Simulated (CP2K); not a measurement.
**C6H6O (vinylfuran) at HF/STO-3G**

Aim: the energy change on altering one bond length of C6H6O (vinylfuran) at HF/STO-3G, from 2 runs. 

The results are computed with CP2K 2026.2.

2 further runs of the same task are left out: 1 that didn't finish, 1 set aside as unsound or not needed.

## 1. The molecule

C6H6O has 13 atoms, charge 0, and is taken as a singlet. SMILES: `C=Cc1ccco1`. Geometry: relaxed at PBE0-D4/def2-TZVP. This is one conformer, not always the lowest.

Bond lengths: C1–C2 1.332 Å, C2–C3 1.437 Å, C3–C4 1.364 Å, C4–C5 1.422 Å, C5–C6 1.354 Å, C3–O7 1.358 Å, C6–O7 1.349 Å, C1–H8 1.083 Å, C1–H9 1.082 Å, C2–H10 1.086 Å, C4–H11 1.078 Å, C5–H12 1.078 Å, C6–H13 1.077 Å. Some angles: C1–C2–C3 125.7°, C2–C3–C4 131.7°, C2–C3–O7 118.9°, C4–C3–O7 109.4°, C3–C4–C5 106.6°, C4–C5–C6 105.8°, C5–C6–O7 110.7°, C3–O7–C6 107.4°, C1–C2–H10 120.0°, C3–C2–H10 114.3°.

## 2. The energy at HF/STO-3G

mol.inp reads:

```
&GLOBAL
  PROJECT mol
  RUN_TYPE ENERGY
  PRINT_LEVEL MEDIUM
&END GLOBAL
&FORCE_EVAL
  METHOD Quickstep
  &DFT
    BASIS_SET_FILE_NAME ./sto_3g.basis
    POTENTIAL_FILE_NAME POTENTIAL
    CHARGE 0
    MULTIPLICITY 1
    # Quickstep
    &QS
      METHOD GAPW
      EPS_DEFAULT 1.0E-10
    &END QS
    &MGRID
      CUTOFF 280
      REL_CUTOFF 50
      NGRIDS 4
    &END MGRID
    # no periodic images
    &POISSON
      PERIODIC NONE
      POISSON_SOLVER MULTIPOLE
    &END POISSON
    # self-consistent field
    &SCF
      SCF_GUESS ATOMIC
      EPS_SCF 1.0E-07
      MAX_SCF 150
      ADDED_MOS 5
      &DIAGONALIZATION
        ALGORITHM STANDARD
      &END DIAGONALIZATION
      &MIXING
        METHOD DIRECT_P_MIXING
        ALPHA 0.4
      &END MIXING
    &END SCF
    # exchange and correlation
    &XC
      &XC_FUNCTIONAL NONE
      &END XC_FUNCTIONAL
      # exact exchange
      &HF
        FRACTION 1
        &SCREENING
          EPS_SCHWARZ 1.0E-10
          SCREEN_ON_INITIAL_P F
        &END SCREENING
        &INTERACTION_POTENTIAL
          POTENTIAL_TYPE COULOMB
        &END INTERACTION_POTENTIAL
        &MEMORY
          MAX_MEMORY 1050
        &END MEMORY
      &END HF
    &END XC
    # extra output
    &PRINT
      &MOMENTS
        PERIODIC F
        REFERENCE COM
        MAX_MOMENT 1
      &END MOMENTS
      &MO ON
        ENERGIES T
        OCCUPATION_NUMBERS T
        NDIGITS 6
        &EACH
          QS_SCF 0
        &END EACH
        ADD_LAST NUMERIC
      &END MO
      &LOWDIN ON
      &END LOWDIN
      &HIRSHFELD OFF
      &END HIRSHFELD
    &END PRINT
  &END DFT
  &SUBSYS
    &CELL
      ABC [angstrom] 11.8 10.7 11.7
      PERIODIC NONE
    &END CELL
    &COORD
      C      1.598400     0.733400     1.772100
      C      1.254100    -0.233100     0.921900
      C      0.143000    -0.191300     0.011000
      C     -0.316800    -1.095400    -0.901000
      C     -1.454700    -0.508100    -1.518200
      C     -1.603500     0.706800    -0.938200
      O     -0.645400     0.913600    -0.011500
      H      1.036900     1.657700     1.835900
      H      2.453300     0.619900     2.426000
      H      1.834100    -1.149900     0.878500
      H      0.113200    -2.064000    -1.101100
      H     -2.078900    -0.930600    -2.289000
      H     -2.313300     1.506300    -1.071600
    &END COORD
    &TOPOLOGY
      &CENTER_COORDINATES
      &END CENTER_COORDINATES
    &END TOPOLOGY
    &KIND C
      BASIS_SET STO-3G
      POTENTIAL ALL
      LEBEDEV_GRID 194
      RADIAL_GRID 100
    &END KIND
    &KIND O
      BASIS_SET STO-3G
      POTENTIAL ALL
      LEBEDEV_GRID 194
      RADIAL_GRID 100
    &END KIND
    &KIND H
      BASIS_SET STO-3G
      POTENTIAL ALL
      LEBEDEV_GRID 194
      RADIAL_GRID 100
    &END KIND
  &END SUBSYS
&END FORCE_EVAL
```

Launch:

```sh
$ OMP_NUM_THREADS=1 cp2k.psmp -i mol.inp > mol.out 2>&1
```

Log:

```text
CP2K| version string:                                       CP2K version 2026.2
[...]
 GLOBAL| Method name                                                        CP2K
[...]
 GLOBAL| Run type                                                         ENERGY
[...]
 DFT| Spin restricted Kohn-Sham (RKS) calculation                            RKS
 DFT| Multiplicity                                                             1
[...]
 DFT| Charge                                                                   0
[...]
 QS| Method:                                                                GAPW
[...]
 QS| Density cutoff [a.u.]:                                                140.0
[...]
 QS| Relative density cutoff [a.u.]:                                        25.0
[...]
                             - Atoms:                                         13
[...]
                             - Spherical basis functions:                     41
[...]
 Number of electrons:                                                         50
[...]
     1 P_Mix/Diag. 0.40E+00    1.2     1.17764480      -301.9541355929 -3.02E+02
[...]
    18 DIIS/Diag.  0.13E-06    0.4     0.00000009      -301.6995421842 -2.27E-13
  *** SCF run converged in    18 steps ***
[...]
  Overlap energy of the core charge distribution:               0.00001810750798
  Self energy of the core charge distribution:               -256.04944369539214
  Core Hamiltonian energy:                                    -44.00409749960401
  Hartree energy:                                              96.26212651085932
  Exchange-correlation energy:                                  0.00000000000000
  Hartree-Fock Exchange energy:                               -41.59235544985935
[...]
                     Mulliken Population Analysis
 #  Atom  Element  Kind  Atomic population                           Net charge
       1     C        1          6.122127                             -0.122127
       2     C        1          6.066251                             -0.066251
       3     C        1          5.886374                              0.113626
       4     C        1          6.100448                             -0.100448
       5     C        1          6.103074                             -0.103074
       6     C        1          5.946967                              0.053033
       7     O        2          8.205664                             -0.205664
       8     H        3          0.927696                              0.072304
       9     H        3          0.933625                              0.066375
      10     H        3          0.930207                              0.069793
      11     H        3          0.931067                              0.068933
      12     H        3          0.928497                              0.071503
[...]
  Dipole moment [Debye]
    X= -0.3979124E-01 Y= -0.2960816E+00 Z= -0.2044123E+00  Total=      0.3619835
 ENERGY| Total FORCE_EVAL ( QS ) energy [hartree]           -301.699542184189681
[...]
```

Run time: 9 s. Hardware: 1 thread of Arm Neoverse V1, shared host; peak memory 0.66 GiB.

## 3. The distorted shape, same level

gas.inp reads:

```
&GLOBAL
  PROJECT_NAME gas
  RUN_TYPE ENERGY
  PRINT_LEVEL MEDIUM
&END

&FORCE_EVAL
  METHOD Quickstep
  &DFT
    BASIS_SET_FILE_NAME ./sto_3g.basis
    POTENTIAL_FILE_NAME POTENTIAL
    CHARGE 0
    MULTIPLICITY 1
    ! Quickstep
    &QS
      METHOD GAPW
      EPS_DEFAULT 1.0E-10
    &END
    &MGRID
      CUTOFF 280
      REL_CUTOFF 50
      NGRIDS 4
    &END
    &POISSON
      PERIODIC NONE
      POISSON_SOLVER MULTIPOLE
    &END
    ! self-consistent field
    &SCF
      SCF_GUESS ATOMIC
      EPS_SCF 1.0E-07
      MAX_SCF 150
      ADDED_MOS 5
      &DIAGONALIZATION
        ALGORITHM STANDARD
      &END
      &MIXING
        METHOD DIRECT_P_MIXING
        ALPHA 0.4
      &END
    &END
    &XC
      &XC_FUNCTIONAL NONE
      &END
      &HF
        FRACTION 1
        &SCREENING
          EPS_SCHWARZ 1.0E-10
          SCREEN_ON_INITIAL_P F
        &END
        &INTERACTION_POTENTIAL
          POTENTIAL_TYPE COULOMB
        &END
        &MEMORY
          MAX_MEMORY 1050
        &END
      &END
    &END
    &PRINT
      &MOMENTS
        PERIODIC F
        REFERENCE COM
        MAX_MOMENT 1
      &END
      &MO ON
        ENERGIES T
        OCCUPATION_NUMBERS T
        NDIGITS 6
        &EACH
          QS_SCF 0
        &END
        ADD_LAST NUMERIC
      &END
      &LOWDIN ON
      &END
      &HIRSHFELD OFF
      &END
      &MO_MOLDEN ON
        NDIGITS 8
      &END
    &END
  &END
  ! atoms, cell and kinds
  &SUBSYS
    ! box in angstrom
    &CELL
      ABC [angstrom] 12.1 11 11.7
      PERIODIC NONE
    &END
    &COORD
      C      1.953290     0.333661     1.838798
      C      1.608990    -0.632839     0.988598
      C      0.497890    -0.591039     0.077698
      C      0.038090    -1.495139    -0.834302
      C     -1.099810    -0.907839    -1.451502
      C     -1.248610     0.307061    -0.871502
      O     -0.290510     0.513861     0.055198
      H      1.391790     1.257961     1.902598
      H      2.808190     0.220161     2.492698
      H      2.188990    -1.549639     0.945198
      H      0.468090    -2.463739    -1.034402
      H     -1.724010    -1.330339    -2.222302
      H     -2.313300     1.506300    -1.071600
    &END
    &TOPOLOGY
      &CENTER_COORDINATES
      &END
    &END
    &KIND C
      BASIS_SET STO-3G
      POTENTIAL ALL
      LEBEDEV_GRID 194
      RADIAL_GRID 100
    &END
    &KIND O
      BASIS_SET STO-3G
      POTENTIAL ALL
      LEBEDEV_GRID 194
      RADIAL_GRID 100
    &END
    &KIND H
      BASIS_SET STO-3G
      POTENTIAL ALL
      LEBEDEV_GRID 194
      RADIAL_GRID 100
    &END
  &END
&END
```

Launch:

```sh
$ OMP_NUM_THREADS=1 cp2k.psmp -i gas.inp -o gas.out
```

Log, cut to the lines that bear on the results:

```text
CP2K| version string:                                       CP2K version 2026.2
[...]
 GLOBAL| Method name                                                        CP2K
[...]
 GLOBAL| Run type                                                         ENERGY
[...]
 DFT| Spin restricted Kohn-Sham (RKS) calculation                            RKS
 DFT| Multiplicity                                                             1
[...]
 DFT| Charge                                                                   0
[...]
 QS| Method:                                                                GAPW
[...]
 QS| Density cutoff [a.u.]:                                                140.0
[...]
 QS| Relative density cutoff [a.u.]:                                        25.0
[...]
                             - Atoms:                                         13
[...]
                             - Spherical basis functions:                     41
[...]
 Number of electrons:                                                         50
[...]
     1 P_Mix/Diag. 0.40E+00    1.2     1.17597035      -301.6876706042 -3.02E+02
[...]
    19 DIIS/Diag.  0.99E-07    0.4     0.00000007      -301.5779685430 -2.27E-13
  *** SCF run converged in    19 steps ***
[...]
  Overlap energy of the core charge distribution:               0.00001689425688
  Self energy of the core charge distribution:               -256.04944369539214
  Core Hamiltonian energy:                                    -44.11500516815473
  Hartree energy:                                              96.38537952248389
  Exchange-correlation energy:                                  0.00000000000000
  Hartree-Fock Exchange energy:                               -41.47635522431190
[...]
                     Mulliken Population Analysis
 #  Atom  Element  Kind  Atomic population                           Net charge
       1     C        1          6.123433                             -0.123433
       2     C        1          6.065433                             -0.065433
       3     C        1          5.889730                              0.110270
       4     C        1          6.097082                             -0.097082
[...]
  Dipole moment [Debye]
    X= -0.1718077E+00 Y= -0.1494059E+00 Z= -0.2304666E+00  Total=      0.3239674
 ENERGY| Total FORCE_EVAL ( QS ) energy [hartree]           -301.577968543047177
[...]
```

Run time: 11 s. Hardware: 1 thread of Arm Neoverse V1, shared host; peak memory 0.73 GiB.

## 4. Outcome

Level: HF/STO-3G.

| quantity | value |
| --- | --- |
| first shape: total energy | -301.69954 Eh |
| first shape: dipole moment | 0.36 D |
| first shape: HOMO energy | -6.30 eV |
| first shape: LUMO energy | 6.31 eV |
| first shape: HOMO–LUMO gap | 12.61 eV |
| distorted shape: total energy | -301.57797 Eh |
| distorted shape: dipole moment | 0.32 D |
| distorted shape: HOMO energy | -6.21 eV |
| distorted shape: LUMO energy | 6.37 eV |
| distorted shape: HOMO–LUMO gap | 12.58 eV |
| energy change with the C6–H13 bond stretched from 1.077 to 1.616 Å | 3.308 eV |

In words: With the C6–H13 bond stretched from 1.077 to 1.616 Å the energy rises by 3.31 eV (319 kJ/mol). The first shape isn't relaxed at this level, so the change isn't measured from a minimum. The minimal basis adds a large error of its own.
